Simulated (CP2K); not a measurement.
# SiH3Se (SMILES [SiH2][SeH]) at GFN2-xTB

What is the energy difference between two shapes of SiH3Se at GFN2-xTB? 

The results are computed with CP2K 2026.2.

## Step 1: The molecule

SiH3Se: 5 atoms, total charge 0, spin state doublet. SMILES: `[SiH2][SeH]`. The coordinates come from a PBE0-D4/def2-TZVP relaxation. This is one conformer, not always the lowest.

Bond lengths: Si1–Se2 2.272 Å, Si1–H3 1.492 Å, Si1–H4 1.489 Å, Se2–H5 1.469 Å. Angles: Si1–Se2–H5 93.1°, Se2–Si1–H3 111.1°, Se2–Si1–H4 104.9°, H3–Si1–H4 110.2°.

## Step 2: Energy and gradient at GFN2-xTB

File calc.inp:

```
&FORCE_EVAL
  METHOD QS
  &DFT
    MULTIPLICITY 2
    SPIN_POLARIZED T
    &QS
      METHOD XTB
      EPS_DEFAULT 1.0E-10
      &XTB
        GFN_TYPE TBLITE
        &TBLITE
          METHOD GFN2
        &END TBLITE
        CHECK_ATOMIC_CHARGES F
      &END XTB
    &END QS
    &POISSON
      PERIODIC NONE
      POISSON_SOLVER ANALYTIC
    &END POISSON
    &SCF
      SCF_GUESS ATOMIC
      EPS_SCF 1.0E-07
      MAX_SCF 150
      ADDED_MOS 8
      &DIAGONALIZATION
        ALGORITHM STANDARD
      &END DIAGONALIZATION
      &MIXING
        METHOD DIRECT_P_MIXING
        ALPHA 0.4
      &END MIXING
      &SMEAR ON
        METHOD FERMI_DIRAC
        ELECTRONIC_TEMPERATURE [K] 300
      &END SMEAR
    &END SCF
    &PRINT
      &MOMENTS
        PERIODIC F
        REFERENCE COM
        MAX_MOMENT 1
      &END MOMENTS
      &MO ON
        ENERGIES T
        OCCUPATION_NUMBERS T
        NDIGITS 6
        &EACH
          QS_SCF 0
        &END EACH
        ADD_LAST NUMERIC
      &END MO
      &HIRSHFELD OFF
      &END HIRSHFELD
    &END PRINT
  &END DFT
  &SUBSYS
    &CELL
      ABC 10.1 11.7 9.7
      PERIODIC NONE
    &END CELL
    &COORD
      Si     0.060900    -0.791800     0.205800
      Se     0.776600     1.182400    -0.661900
      H     -1.304300    -0.656200     0.791600
      H      0.034200    -1.731400    -0.948800
      H      0.482600     1.923300     0.572000
    &END COORD
    &TOPOLOGY
      &CENTER_COORDINATES
      &END CENTER_COORDINATES
    &END TOPOLOGY
  &END SUBSYS
  &PRINT
    &FORCES ON
    &END FORCES
  &END PRINT
&END FORCE_EVAL
&GLOBAL
  PROJECT calc
  RUN_TYPE ENERGY_FORCE
  PRINT_LEVEL MEDIUM
&END GLOBAL
```

Command:

```sh
$ OMP_NUM_THREADS=1 cp2k.psmp calc.inp > calc.out
```

The log of the run:

```text
CP2K| version string:                                       CP2K version 2026.2
[...]
 GLOBAL| Method name                                                        CP2K
[...]
 GLOBAL| Run type                                                   ENERGY_FORCE
[...]
                             - Atoms:                                          5
[...]
                             - Spherical basis functions:                     21
[...]
 Number of electrons:                                                          7
[...]
  *** SCF run converged in    17 steps ***
[...]
  Fermi energy:                                                -0.31958267912093
[...]
 TB_DIPOLE| Moment [Debye]         -0.85393684      -2.10359947       2.22371215
 TB_DIPOLE| Derivative [a.u.]       0.00000000       0.00000000       0.00000000
[...]
 ENERGY| Total FORCE_EVAL ( QS ) energy [hartree]             -6.403239769556501
 FORCES| Atomic forces [hartree/bohr]
 FORCES|   Atom     x               y               z               |f|
 FORCES|      1 -1.06747088E-02 -8.97866647E-03 -3.72205857E-03   1.44367441E-02
 FORCES|      2 -2.02219215E-03  6.68748991E-03  6.39904325E-03   9.47415099E-03
 FORCES|      3  8.83268240E-03 -1.50725658E-04 -3.71804275E-03   9.58451034E-03
 FORCES|      4  1.19876399E-03  6.03399556E-03  7.97020359E-03   1.00682810E-02
 FORCES|      5  2.66545460E-03 -3.59209334E-03 -6.92914552E-03   8.24747479E-03
 FORCES| Sum     1.04083409E-17 -1.77809156E-17  1.38777878E-17
 FORCES| Total atomic force                                       2.48412462E-17
[...]
```

Run time: 1.4 s. Hardware: 1 thread of Intel Xeon Platinum 8259CL at 2.50GHz (Skylake/Cascade Lake), shared host; peak memory 0.19 GiB.

## Step 3: The distorted shape

File gas.inp:

```
&GLOBAL
    PROJECT_NAME gas
    RUN_TYPE ENERGY_FORCE
    PRINT_LEVEL MEDIUM
&END GLOBAL

&FORCE_EVAL
    METHOD Quickstep
    &DFT
        CHARGE 0
        MULTIPLICITY 2
        UKS T
        &QS
            METHOD XTB
            EPS_DEFAULT 1.0E-10
            &XTB
                GFN_TYPE TBLITE
                &TBLITE
                    METHOD GFN2
                &END TBLITE
                CHECK_ATOMIC_CHARGES F
            &END XTB
        &END QS
        &POISSON
            PERIODIC NONE
            POISSON_SOLVER ANALYTIC
        &END POISSON
        &SCF
            SCF_GUESS ATOMIC
            EPS_SCF 1.0E-07
            MAX_SCF 150
            ADDED_MOS 8
            &DIAGONALIZATION
                ALGORITHM STANDARD
            &END DIAGONALIZATION
            &MIXING
                METHOD DIRECT_P_MIXING
                ALPHA 0.4
            &END MIXING
            &SMEAR ON
                METHOD FERMI_DIRAC
                ELECTRONIC_TEMPERATURE [K] 300
            &END SMEAR
        &END SCF
        &PRINT
            &MOMENTS
                PERIODIC F
                REFERENCE COM
                MAX_MOMENT 1
            &END MOMENTS
            &MO ON
                ENERGIES T
                OCCUPATION_NUMBERS T
                NDIGITS 6
                &EACH
                    QS_SCF 0
                &END EACH
                ADD_LAST NUMERIC
            &END MO
            &HIRSHFELD OFF
            &END HIRSHFELD
        &END PRINT
    &END DFT
    &SUBSYS
        &CELL
            ABC [angstrom] 10.2 11.6 9.6
            PERIODIC NONE
        &END CELL
        &COORD
            Si    -0.016471    -0.843599     0.247728
            Se     0.825732     1.188965    -0.665066
            H     -1.341438    -0.643211     0.746135
            H      0.050515    -1.776606    -0.838480
            H      0.438845     1.857895     0.542023
        &END COORD
        &TOPOLOGY
            &CENTER_COORDINATES
            &END CENTER_COORDINATES
        &END TOPOLOGY
    &END SUBSYS
    &PRINT
        &FORCES ON
        &END FORCES
    &END PRINT
&END FORCE_EVAL
```

Command:

```sh
$ OMP_NUM_THREADS=1 cp2k.psmp -i gas.inp -o gas.out
```

The log of the run:

```text
CP2K| version string:                                       CP2K version 2026.2
[...]
 GLOBAL| Method name                                                        CP2K
[...]
 GLOBAL| Run type                                                   ENERGY_FORCE
[...]
                             - Atoms:                                          5
[...]
                             - Spherical basis functions:                     21
[...]
 Number of electrons:                                                          7
[...]
  *** SCF run converged in    19 steps ***
[...]
  Fermi energy:                                                -0.32264857825222
[...]
 TB_DIPOLE| Moment [Debye]         -1.38496623      -2.56889815       2.42019353
 TB_DIPOLE| Derivative [a.u.]       0.00000000       0.00000000       0.00000000
[...]
 ENERGY| Total FORCE_EVAL ( QS ) energy [hartree]             -6.401810116341202
 FORCES| Atomic forces [hartree/bohr]
 FORCES|   Atom     x               y               z               |f|
 FORCES|      1  1.68734006E-02  1.57751228E-02 -4.84250375E-03   2.36011861E-02
 FORCES|      2 -7.19601657E-03 -1.45546462E-02  7.36530239E-03   1.78288547E-02
 FORCES|      3 -1.14806093E-02  2.41069880E-03  4.06972997E-03   1.24168660E-02
 FORCES|      4  6.55203832E-04 -6.87178039E-03 -6.85884578E-03   9.73110596E-03
 FORCES|      5  1.14802148E-03  3.24060504E-03  2.66317163E-04   3.44824581E-03
 FORCES| Sum     6.72205347E-18 -2.68882139E-17  1.63389267E-16
 FORCES| Total atomic force                                       1.65723308E-16
[...]
```

It took 1.6 s on 1 thread of Intel Xeon Platinum 8259CL at 2.50GHz (Skylake/Cascade Lake), shared host; peak memory 0.19 GiB.

## Step 4: Outcome

At GFN2-xTB:

```
                                                  quantity        value
                                 first shape: total energy  -6.40324 Eh
    first shape: dipole moment (from atomic charges alone)       3.18 D
           first shape: HOMO energy (highest over α and β)     -8.95 eV
            first shape: LUMO energy (lowest over α and β)     -8.44 eV
                     first shape: largest force on an atom   0.742 eV/Å
                             distorted shape: total energy  -6.40181 Eh
distorted shape: dipole moment (from atomic charges alone)       3.79 D
       distorted shape: HOMO energy (highest over α and β)     -9.04 eV
        distorted shape: LUMO energy (lowest over α and β)     -8.52 eV
                 distorted shape: largest force on an atom   1.214 eV/Å
                    energy change with the atoms displaced     0.039 eV
```

What this shows: With the atoms displaced the energy rises by 0.04 eV (3.8 kJ/mol). The first shape isn't relaxed at this level, so the change isn't measured from a minimum. The largest force (first shape) is 0.74 eV/Å: the shape isn't a stationary point for this species at this level. The dipole (first shape) comes from point charges on the atoms alone, without atomic dipoles, so it is partial. The dipole (distorted shape) comes from point charges on the atoms alone, without atomic dipoles, so it is partial.
